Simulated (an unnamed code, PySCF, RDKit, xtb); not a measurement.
# Which structure has the formula CH4AlLiSn?, part 2 of 2

Given the formula CH4AlLiSn and nothing else, which arrangement of the atoms is the most stable in the gas at 298.15 K, and what are its properties?

xtb, the unnamed code and PySCF; isolated molecules. The steps go on from the part before.

## (10) The final energy

Each finalist gets a single point at CCSD(T)/def2-TZVP.

c439a, CCSD(T)/def2-TZVP:

input.yaml reads:

```yaml
crystal:
  periodic: [false, false, false]
  atoms:
    - {symbol: C, position_ang: [-0.871151, -0.964138, 1.653771]}
    - {symbol: Al, position_ang: [-0.090806, -0.632438, -0.133445]}
    - {symbol: Li, position_ang: [-1.069327, 1.226712, -2.357771]}
    - {symbol: Sn, position_ang: [1.391779, 0.080609, -2.028143]}
    - {symbol: H, position_ang: [-1.590608, -1.799686, 1.631995]}
    - {symbol: H, position_ang: [-0.079270, -1.222028, 2.377928]}
    - {symbol: H, position_ang: [-1.398018, -0.073349, 2.036191]}
    - {symbol: H, position_ang: [1.008652, 0.835648, -0.221395]}
basis:
  gaussian:
    orbitals: def2-TZVP
correlation:
  method: ccsd_t
  frozen_orbitals: {Sn: 4, Al: 5, C: 1, Li: 0, H: 0}
```

Run with:

```
$ dft run input.yaml --threads 2 --pin off --max-ram 4350MiB --events-out events.jsonl --progress --plain --runs-dir runs
```

The log of the run, shortened:

```text
Warning: RAYON_NUM_THREADS=2 ignored (pool sized by the plan → 2); use --threads N
Functional definition: HF
  name "HF"
[...]
1255 factors; integrals over basis functions are off by at most 9.6e-4 eV
[...]
mean field -13685.40040693 eV, -502.9291886571 hartree, gradient 2.1e-6 eV, S^2 0.000000; 2 other end points of the search recorded, 0 dependent functions left out; unrestricted orbitals would lower it
10 core orbitals not correlated: weight in the atoms' cores, before any rotation towards them, 1.000 or more for the frozen orbitals, at most 0.000 for the correlated occupied ones
reference -13685.40040693 eV, -502.9291886571 hartree; 14, 14 occupied and 132, 132 virtual orbitals, 1255 factors
second order -16.73814391 eV of doubles, -0.00000000 eV of singles
cycle   1  -16.79025632 eV  change   -5.2e-2 eV  update   1.1e-1
[...]
cycle  12  -17.35255012 eV  change   -1.6e-6 eV  update   1.2e-5
perturbative correction -0.69796400 eV, -0.0256497040 hartree
Total energy: -13703.45092106 eV, -503.5925328162 hartree
```

It took 33 s on 2 threads of Arm Neoverse V2, shared host; peak memory 1.3 GiB.

## (11) c190bt at CCSD(T)/def2-TZVP

input.yaml reads:

```yaml
crystal:
  periodic: [false, false, false]
  atoms:
    - {symbol: C, position_ang: [-0.443811, 0.954018, -1.385959]}
    - {symbol: Al, position_ang: [-0.237748, 0.130385, 0.505175]}
    - {symbol: Li, position_ang: [-2.454500, 0.756923, -0.513393]}
    - {symbol: Sn, position_ang: [-2.458783, -0.322876, 2.023379]}
    - {symbol: H, position_ang: [1.334575, -0.081229, 0.680785]}
    - {symbol: H, position_ang: [0.057445, 0.238491, -2.062799]}
    - {symbol: H, position_ang: [-1.348112, 1.274721, -1.954139]}
    - {symbol: H, position_ang: [0.197723, 1.853823, -1.374364]}
basis:
  gaussian: {orbitals: def2-TZVP}
magnetization: {spin_polarized: true, initial_magnetization: 2}
correlation: {method: ccsd_t, frozen_orbitals: {Sn: 4, Al: 5, C: 1, Li: 0, H: 0}}
scf: {omitted_lower_state_checks: [cluster_reference]}
```

Run with:

```
$ dft run input.yaml --threads 2 --pin off --max-ram 4350MiB --events-out events.jsonl --progress --plain --runs-dir runs
```

The log of the run, shortened:

```text
Warning: RAYON_NUM_THREADS=2 ignored (pool sized by the plan → 2); use --threads N
Functional definition: HF
  name "HF"
[...]
1256 factors; integrals over basis functions are off by at most 9.1e-4 eV
[...]
mean field -13686.02752931 eV, -502.9522349797 hartree, gradient 1.6e-6 eV, S^2 2.022038; 6 other end points of the search recorded, 0 dependent functions left out
10 core orbitals not correlated: weight in the atoms' cores, before any rotation towards them, 1.000 or more for the frozen orbitals, at most 0.000 for the correlated occupied ones
reference -13686.02752931 eV, -502.9522349797 hartree; 15, 13 occupied and 131, 133 virtual orbitals, 1256 factors
second order -15.79958767 eV of doubles, -0.00000000 eV of singles
cycle   1  -16.09683251 eV  change   -3.0e-1 eV  update   9.9e-2
[...]
cycle  13  -16.60513164 eV  change   -5.0e-6 eV  update   1.5e-5
perturbative correction -0.55316930 eV, -0.0203285967 hartree
Total energy: -13703.18583025 eV, -503.5827909089 hartree
Checks for a lower state left out: cluster_reference
```

Wall time 2.3 min (2 threads of Arm Neoverse V2, shared host); peak memory 3.1 GiB.

For c439a, c190b the log finds that unrestricted Hartree-Fock orbitals lie lower, a sign to watch the closed-shell reference there.

## (12) Free energies and the winner

Energies in kcal/mol from c439a; G adds the thermal terms to the CCSD(T)/def2-TZVP energy.

| label | SMILES | spin | B3LYP-D3(BJ)/def2-SVP | HF/def2-TZVP | MP2/def2-TZVP | CCSD(T)/def2-TZVP | G | share at equilibrium | T1 |
| --- | --- | --- | --- | --- | --- | --- | --- | --- | --- |
| c439a | [CH3][Al]12[H][Sn]1[Li]2 ‡ | singlet | 0.0 | 0.0 | 0.0 | 0.0 | 0.0 | 100.0 % | 0.017 |
| c190bt | [H]1[CH2]2[AlH]3[Sn][Li]123 ‡ | triplet | 2.8 | -14.5 | 7.2 | 6.1 | 7.1 | < 0.1 % | 0.015 |
| c190b | [CH3]1[Li]2[Sn][AlH]12 ‡ | singlet | 9.3 | 4.3 | 15.8 | 13.0 | 13.8 | < 0.1 % | 0.018 |

‡ marks the bonded skeleton alone, with all bonds drawn single: no Lewis structure was assigned that passes a check against the bond lengths.

Lowest found: c439a, `[CH3][Al]12[H][Sn]1[Li]2` ‡, a singlet of point group C1. Bond lengths: C1–Al2 1.978 Å, Al2–Sn4 2.509 Å, Li3–Sn4 2.735 Å, C1–H5 1.103 Å, C1–H6 1.104 Å, C1–H7 1.103 Å, Sn4–H8 1.995 Å. Angles: C1–Al2–Sn4 164.3°, Al2–Sn4–Li3 71.2°, Al2–C1–H5 111.5°, Al2–C1–H6 110.4°, Al2–C1–H7 111.5°, Al2–Sn4–H8 46.4°, Li3–Sn4–H8 77.2°, H5–C1–H6 107.7°, H5–C1–H7 107.9°, H6–C1–H7 107.7°. H8 bridges Al2 and Sn4 (1.836 and 1.995 Å).

```xyz
8

C    -0.8712   -0.9641    1.6538
Al   -0.0908   -0.6324   -0.1334
Li   -1.0693    1.2267   -2.3578
Sn    1.3918    0.0806   -2.0281
H    -1.5906   -1.7997    1.6320
H    -0.0793   -1.2220    2.3779
H    -1.3980   -0.0733    2.0362
H     1.0087    0.8356   -0.2214
```

‡ marks the bonded skeleton alone, with all bonds drawn single: no Lewis structure was assigned that passes a check against the bond lengths.

## (13) Density, orbitals and dipole (PBE0/def2-TZVPD)

input.yaml reads:

```yaml
crystal:
  periodic: [false, false, false]
  atoms:
    - symbol: C
      position_ang: [-0.871151, -0.964138, 1.653771]
    - symbol: Al
      position_ang: [-0.090806, -0.632438, -0.133445]
    - symbol: Li
      position_ang: [-1.069327, 1.226712, -2.357771]
    - symbol: Sn
      position_ang: [1.391779, 0.080609, -2.028143]
    - symbol: H
      position_ang: [-1.590608, -1.799686, 1.631995]
    - symbol: H
      position_ang: [-0.079270, -1.222028, 2.377928]
    - symbol: H
      position_ang: [-1.398018, -0.073349, 2.036191]
    - symbol: H
      position_ang: [1.008652, 0.835648, -0.221395]
basis:
  gaussian:
    orbitals: def2-TZVPD
hamiltonian:
  xc: {name: PBE0}
output:
  forces: true
  orbitals: {seedname: orbitals}
```

Run with:

```
$ dft run input.yaml --threads 2 --pin off --max-ram 4350MiB --events-out events.jsonl --progress --plain --runs-dir runs
```

The log of the run, shortened:

```text
Warning: RAYON_NUM_THREADS=2 ignored (pool sized by the plan → 2); use --threads N
Functional definition: PBE0
  name "PBE0"
[...]
1325 factors; their error is unknown
[...]
mean field -13731.37506647 eV, -504.6187262324 hartree, gradient 6.4e-5 eV, S^2 0.000000; 0 other end points of the search recorded, 0 dependent functions left out
[...]
reference -13731.37511120 eV, -504.6187278761 hartree; 24, 24 occupied and 165, 165 virtual orbitals, 1325 factors
[...]
Atom 3 at     1.391779     0.080609    -2.028143 Å, force    -0.137916     0.006038     0.289291 eV/Å
Atom 4 at    -1.590608    -1.799686     1.631995 Å, force     0.198442     0.232004    -0.000900 eV/Å
Atom 5 at    -0.079270    -1.222028     2.377928 Å, force    -0.214916     0.071676    -0.202915 eV/Å
Atom 6 at    -1.398018    -0.073349     2.036191 Å, force     0.146229    -0.244602    -0.111824 eV/Å
Atom 7 at     1.008652     0.835648    -0.221395 Å, force     0.039962    -0.045553    -0.169174 eV/Å
Dipole moment:    -0.898348     0.417732    -0.333755 e Å
```

Wall time 5.4 s (2 threads of Arm Neoverse V2, shared host).

## (14) Frequencies after a tight-binding relaxation (GFN2-xTB)

start.xyz reads:

```xyz
8
c439a
C     -0.871151    -0.964138     1.653771
Al    -0.090806    -0.632438    -0.133445
Li    -1.069327     1.226712    -2.357771
Sn     1.391779     0.080609    -2.028143
H     -1.590608    -1.799686     1.631995
H     -0.079270    -1.222028     2.377928
H     -1.398018    -0.073349     2.036191
H      1.008652     0.835648    -0.221395
```

Run with:

```
$ xtb start.xyz --gfn 2 --ohess tight
```

The log of the run, shortened:

```text
[...]
         ::                     SUMMARY                     ::
         :::::::::::::::::::::::::::::::::::::::::::::::::::::
         :: total energy              -7.585088029692 Eh    ::
         :: gradient norm              0.000209679380 Eh/a0 ::
         :: HOMO-LUMO gap              1.918664389948 eV    ::
         ::.................................................::
         :: SCC energy                -7.656016860702 Eh    ::
         :: -> isotropic ES            0.020454988193 Eh    ::
         :: -> anisotropic ES          0.003650804655 Eh    ::
         :: -> anisotropic XC         -0.011175205291 Eh    ::
         :: -> dispersion             -0.004115636871 Eh    ::
         :: repulsion energy           0.070928831011 Eh    ::
         :: add. restraining           0.000000000000 Eh    ::
         :: total charge               0.000000000000 e     ::
         :::::::::::::::::::::::::::::::::::::::::::::::::::::
[...]
          | TOTAL ENERGY               -7.585088029741 Eh   |
          | TOTAL ENTHALPY             -7.537546037733 Eh   |
          | TOTAL FREE ENERGY          -7.579802360720 Eh   |
          | GRADIENT NORM               0.000209943530 Eh/α |
[...]
```

## (15) Electronic excitations (TD-PBE0/def2-SVPD)

An in-house driver calls PySCF's response routines at TD-PBE0/def2-SVPD; it has no typed input.

The log of the run:

```text
coarse grid: 34536 points
cycle   1  E = -501.6025835371  dE = -2.005e+01  |g| = 2.913e+00  |ddm| = 1.662e+01
cycle   2  E = -431.4818425064  dE =  7.012e+01  |g| = 8.546e+00  |ddm| = 4.928e+01
cycle   3  E = -504.2770740696  dE = -7.280e+01  |g| = 7.333e-01  |ddm| = 4.792e+01
cycle   4  E = -504.1685357857  dE =  1.085e-01  |g| = 7.915e-01  |ddm| = 2.417e+00
cycle   5  E = -504.4795211606  dE = -3.110e-01  |g| = 8.858e-02  |ddm| = 1.614e+00
cycle   6  E = -504.4781481180  dE =  1.373e-03  |g| = 8.369e-02  |ddm| = 3.361e-01
cycle   7  E = -504.4817382296  dE = -3.590e-03  |g| = 1.324e-02  |ddm| = 1.627e-01
cycle   8  E = -504.4818084106  dE = -7.018e-05  |g| = 4.159e-03  |ddm| = 3.988e-02
cycle   9  E = -504.4818157857  dE = -7.375e-06  |g| = 6.799e-04  |ddm| = 1.486e-02
final grid: 69480 points
cycle  10  E = -504.4817651159  dE = -1.857e-08  |g| = 7.840e-04  |ddm| = 3.208e-03
cycle  11  E = -504.4817647917  dE =  3.242e-07  |g| = 1.181e-03  |ddm| = 3.277e-03
cycle  12  E = -504.4817653253  dE = -5.335e-07  |g| = 1.971e-04  |ddm| = 2.465e-03
cycle  13  E = -504.4817653456  dE = -2.029e-08  |g| = 2.336e-05  |ddm| = 5.463e-04
cycle  14  E = -504.4817653459  dE = -2.913e-10  |g| = 6.344e-06  |ddm| = 7.019e-05
converged SCF energy = -504.4817653459

Static polarisability (au): isotropic 158.958, principal 112.449 171.249 193.175

Singlet excitations
state   eV       nm        f      main configurations
  1   2.2221    558.0   0.06187   H->L 0.89
  2   2.6678    464.7   0.12819   H->L+1 0.79, H->L+2 0.16
  3   2.9705    417.4   0.05940   H->L+2 0.61, H-1->L 0.20, H->L+1 0.10
  4   3.0661    404.4   0.09764   H-1->L 0.65, H->L+2 0.11
  5   3.3255    372.8   0.00239   H-1->L+1 0.57, H->L+3 0.40
  6   3.4789    356.4   0.02937   H->L+3 0.36, H-1->L+1 0.24, H-1->L+2 0.19
  7   3.5661    347.7   0.10378   H->L+4 0.72, H->L+3 0.12
  8   3.8330    323.5   0.05828   H-1->L+2 0.57, H-1->L+3 0.20

Triplet excitations (Tamm-Dancoff, eV): 1.5552 2.1318 2.3120
```

The roots found:

| excited state | energy (eV) | strength |
| --- | --- | --- |
| 1 | 2.222 | 0.0619 |
| 2 | 2.668 | 0.1282 |
| 3 | 2.970 | 0.0594 |
| 4 | 3.066 | 0.0976 |
| 5 | 3.325 | 0.0024 |
| 6 | 3.479 | 0.0294 |
| 7 | 3.566 | 0.1038 |
| 8 | 3.833 | 0.0583 |

## (16) The cation at the same geometry (PBE0/def2-TZVPD)

input.yaml reads:

```yaml
crystal:
  periodic: [false, false, false]
  atoms:
    - {symbol: C, position_ang: [-0.871151, -0.964138, 1.653771]}
    - {symbol: Al, position_ang: [-0.090806, -0.632438, -0.133445]}
    - {symbol: Li, position_ang: [-1.069327, 1.226712, -2.357771]}
    - {symbol: Sn, position_ang: [1.391779, 0.080609, -2.028143]}
    - {symbol: H, position_ang: [-1.590608, -1.799686, 1.631995]}
    - {symbol: H, position_ang: [-0.079270, -1.222028, 2.377928]}
    - {symbol: H, position_ang: [-1.398018, -0.073349, 2.036191]}
    - {symbol: H, position_ang: [1.008652, 0.835648, -0.221395]}
basis:
  gaussian:
    orbitals: def2-TZVPD
total_charge: 1
magnetization:
  spin_polarized: true
  initial_magnetization: 1
hamiltonian:
  xc: {name: PBE0}
```

Run with:

```
$ dft run input.yaml --threads 2 --pin off --max-ram 4350MiB --events-out events.jsonl --progress --plain --runs-dir runs
```

The log of the run, shortened:

```text
Warning: RAYON_NUM_THREADS=2 ignored (pool sized by the plan → 2); use --threads N
Functional definition: PBE0
  name "PBE0"
[...]
1325 factors; their error is unknown
[...]
mean field -13725.03011449 eV, -504.3855535481 hartree, gradient 2.2e-5 eV, S^2 0.756457; 2 other end points of the search recorded, 0 dependent functions left out
reference -13725.03016666 eV, -504.3855554652 hartree; 24, 23 occupied and 165, 166 virtual orbitals, 1325 factors
Total energy: -13725.03016666 eV, -504.3855554652 hartree
```

It took 11 s on 2 threads of Arm Neoverse V2, shared host; peak memory 0.59 GiB.

Difference from the parent: 6.34 eV.

## (17) The anion at the same geometry (PBE0/def2-TZVPD)

Edit input.yaml of step 16 so:

```diff
@@ -12,9 +12,6 @@
 basis:
-  gaussian:
-    orbitals: def2-TZVPD
-total_charge: 1
-magnetization:
-  spin_polarized: true
-  initial_magnetization: 1
-hamiltonian:
-  xc: {name: PBE0}
+  gaussian: {orbitals: def2-TZVPD}
+total_charge: -1
+magnetization: {spin_polarized: true, initial_magnetization: 1}
+hamiltonian: {xc: pbe0}
+scf: {lower_state_search: "off"}
```

Run with:

```
$ dft run input.yaml --threads 2 --pin off --max-ram 4350MiB --events-out events.jsonl --progress --plain --runs-dir runs
```

The log of the run, shortened:

```text
Warning: RAYON_NUM_THREADS=2 ignored (pool sized by the plan → 2); use --threads N
Functional definition: PBE0
  name "PBE0"
[...]
1325 factors; their error is unknown
[...]
mean field -13731.99641484 eV, -504.6415603638 hartree, gradient 8.7e-6 eV, S^2 0.754579; 0 other end points of the search recorded, 0 dependent functions left out
reference -13731.99646022 eV, -504.6415620318 hartree; 25, 24 occupied and 164, 165 virtual orbitals, 1325 factors
Total energy: -13731.99646022 eV, -504.6415620318 hartree
Checks for a lower state left out: stability, starts, cluster_reference, orbital_swaps, neighbouring_geometries, increment
```

Run time: 5.4 s. Hardware: 2 threads of Arm Neoverse V2, shared host.

Parent less the species with the added electron: 0.62 eV.

## (18) The triplet at the same geometry (PBE0/def2-TZVPD)

input.yaml reads:

```yaml
crystal:
  periodic: [false, false, false]
  atoms:
    - symbol: C
      position_ang: [-0.871151, -0.964138, 1.653771]
    - symbol: Al
      position_ang: [-0.090806, -0.632438, -0.133445]
    - symbol: Li
      position_ang: [-1.069327, 1.226712, -2.357771]
    - symbol: Sn
      position_ang: [1.391779, 0.080609, -2.028143]
    - symbol: H
      position_ang: [-1.590608, -1.799686, 1.631995]
    - symbol: H
      position_ang: [-0.079270, -1.222028, 2.377928]
    - symbol: H
      position_ang: [-1.398018, -0.073349, 2.036191]
    - symbol: H
      position_ang: [1.008652, 0.835648, -0.221395]
basis:
  gaussian: {orbitals: def2-TZVPD}
magnetization: {spin_polarized: true, initial_magnetization: 2}
hamiltonian: {xc: pbe0}
```

Run with:

```
$ dft run input.yaml --threads 2 --pin off --max-ram 4350MiB --events-out events.jsonl --progress --plain --runs-dir runs
```

The log of the run, shortened:

```text
Warning: RAYON_NUM_THREADS=2 ignored (pool sized by the plan → 2); use --threads N
Functional definition: PBE0
  name "PBE0"
[...]
1325 factors; their error is unknown
[...]
mean field -13729.81954129 eV, -504.5615617365 hartree, gradient 3.5e-5 eV, S^2 2.008737; 7 other end points of the search recorded, 0 dependent functions left out
reference -13729.81959324 eV, -504.5615636455 hartree; 25, 23 occupied and 164, 166 virtual orbitals, 1325 factors
Total energy: -13729.81959324 eV, -504.5615636455 hartree
```

It took 15 s on 2 threads of Arm Neoverse V2, shared host; peak memory 0.6 GiB.

It lies 1.56 eV above the singlet.

## (19) Stability of the closed-shell solution (PBE0/def2-SVP)

input.py reads:

```python
from pyscf import gto, dft

mol = gto.M(
    atom=[
    ('C', (-0.871151, -0.964138, 1.653771)),
    ('Al', (-0.090806, -0.632438, -0.133445)),
    ('Li', (-1.069327, 1.226712, -2.357771)),
    ('Sn', (1.391779, 0.080609, -2.028143)),
    ('H', (-1.590608, -1.799686, 1.631995)),
    ('H', (-0.079270, -1.222028, 2.377928)),
    ('H', (-1.398018, -0.073349, 2.036191)),
    ('H', (1.008652, 0.835648, -0.221395)),
],
    charge=0,
    ecp={'Sn': 'def2-svp'},
    spin=0,
    max_memory=3100,
    verbose=3,
    basis='def2-svp',
)

calc0 = dft.RKS(mol)
calc0.xc = 'pbe0'
calc0 = calc0.density_fit(auxbasis='def2-universal-jkfit')
calc0.grids.level = 3
calc0.max_cycle = 100
calc0.kernel()
if not calc0.converged:
    calc0 = calc0.newton().run(calc0.mo_coeff, calc0.mo_occ)

etot = calc0.e_tot
print('Final energy', etot)
mo_i, mo_e, stable_i, stable_e = calc0.stability(internal=True, external=True, return_status=True)
print('stable: internal', stable_i, 'external', stable_e)
```

Run with:

```
$ OMP_NUM_THREADS=2 python input.py
```

The log of the run:

```text
converged SCF energy = -504.477292339222
Final energy -504.47729233922223
<class 'pyscf.df.df_jk.DFRKS'> wavefunction is stable in the internal stability analysis
<class 'pyscf.df.df_jk.DFRKS'> wavefunction is stable in the real -> complex stability analysis
<class 'pyscf.df.df_jk.DFRKS'> wavefunction is stable in the RHF/RKS -> UHF/UKS stability analysis
stable: internal True external True
```

## (20) What came out

What follows sums up all 2 parts.

| quantity | value |
| --- | --- |
| lowest structure found | hydrogen-bridged, singlet, C1 |
| next finalist | [H]1[CH2]2[AlH]3[Sn][Li]123 ‡, triplet, 7.1 kcal/mol higher in G |
| share at equilibrium, among the finalists | 100.0 % |
| funnel | 148 starts, 74 minima at GFN2-xTB, 19 screening runs, 5 rescued, 5 relaxed, 3 ranked |
| harmonic wavenumbers, lowest and highest (B3LYP-D3(BJ)/def2-SVP) | 62 and 3110 cm⁻¹ |
| rotational constants, same geometry | 0.3232, 0.04589, 0.04107 cm⁻¹ |
| dipole moment (PBE0/def2-TZVPD) | 5.02 D |
| HOMO energy (PBE0/def2-TZVPD) | -4.75 eV |
| LUMO energy (PBE0/def2-TZVPD) | -1.58 eV |
| HOMO–LUMO gap (PBE0/def2-TZVPD) | 3.18 eV |
| lowest excitation (TD-PBE0/def2-SVPD) | 2.22 eV (f = 0.062) |
| strongest of the states computed, same level | 2.67 eV (f = 0.128) |
| lowest triplet excitation, same level, Tamm-Dancoff | 1.56 eV |
| vertical ionisation energy | 6.34 eV |
| vertical electron affinity | 0.62 eV |
| vertical triplet less singlet | +1.56 eV |

In words: The lowest structure found is a hydrogen-bridged structure, in which H8 bridges Al2 and Sn4 (1.836 and 1.995 Å). Among the finalists first place is clear (7.1 kcal/mol); structures outside the list aren't covered. B3LYP-D3(BJ)/def2-SVP and MP2/def2-TZVP already put its bonding pattern lowest among the structures in one piece; HF/def2-TZVP favours the triplet [H]1[CH2]2[AlH]3[Sn][Li]123 ‡. Spin-orbit coupling, which matters for elements this heavy, is left out. 28 minima inside the window were never screened. The search is not exhaustive (a finite list of starts, one conformer a finalist), so a lower isomer can't be ruled out. Patterns outside the rules of the enumeration were met only by chance. Bonds to the alkali or alkaline-earth atom are largely ionic, and its place along soft bends is ill-defined.

‡ marks the bonded skeleton alone, with all bonds drawn single: no Lewis structure was assigned that passes a check against the bond lengths.
